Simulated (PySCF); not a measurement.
# C2H5GeN: the cost of one run

The runs use PySCF 2.14.0, with density-fitted response routines of our own; the level of theory stands in each step. All values are computed, except where a source is named. Atoms are numbered from 0 throughout.

## (1) The molecule as given

9 atoms, charge 0, multiplicity 1; geometry from: GFN2-xTB. The atoms were then displaced at random by about 0.01 Å, so the start is not that level's minimum.

Bonds of the start (Å): C0–Ge1 1.95, Ge1–C2 1.90, C2–N3 1.19, C0–H4 1.07, C0–H5 1.07, C0–H6 1.11, Ge1–H7 1.51, Ge1–H8 1.49.

## (2) Geometry optimisation at PBE0-D3(BJ)/def2-SVP

What the job is given:

```
{"job": {"xc": "PBE0", "basis": "def2-SVP", "d3": "d3bj", "grid": 1, "shake": 0.01, "kind": "geom"}, "charge": 0, "multiplicity": 1}
C     -1.251630    -0.422370     0.003370
Ge     0.355040     0.674640    -0.154090
C      1.861950    -0.412020     0.251180
N      2.821860    -1.063810     0.498030
H     -1.381350    -0.796790     0.997430
H     -1.246120    -1.231320    -0.694780
H     -2.138610     0.203260    -0.228720
H      0.428280     1.828250     0.812520
H      0.608400     1.203000    -1.518650
```

Command:

```console
$ OMP_NUM_THREADS=1 python probes_run.py task.json out
```

This one command runs all jobs of the session in turn.

**Question.** How long does this first job take on 1 thread of Arm Neoverse V1, shared host, and how much memory does it need?

About 26 s, with a peak of 0.41 GiB.
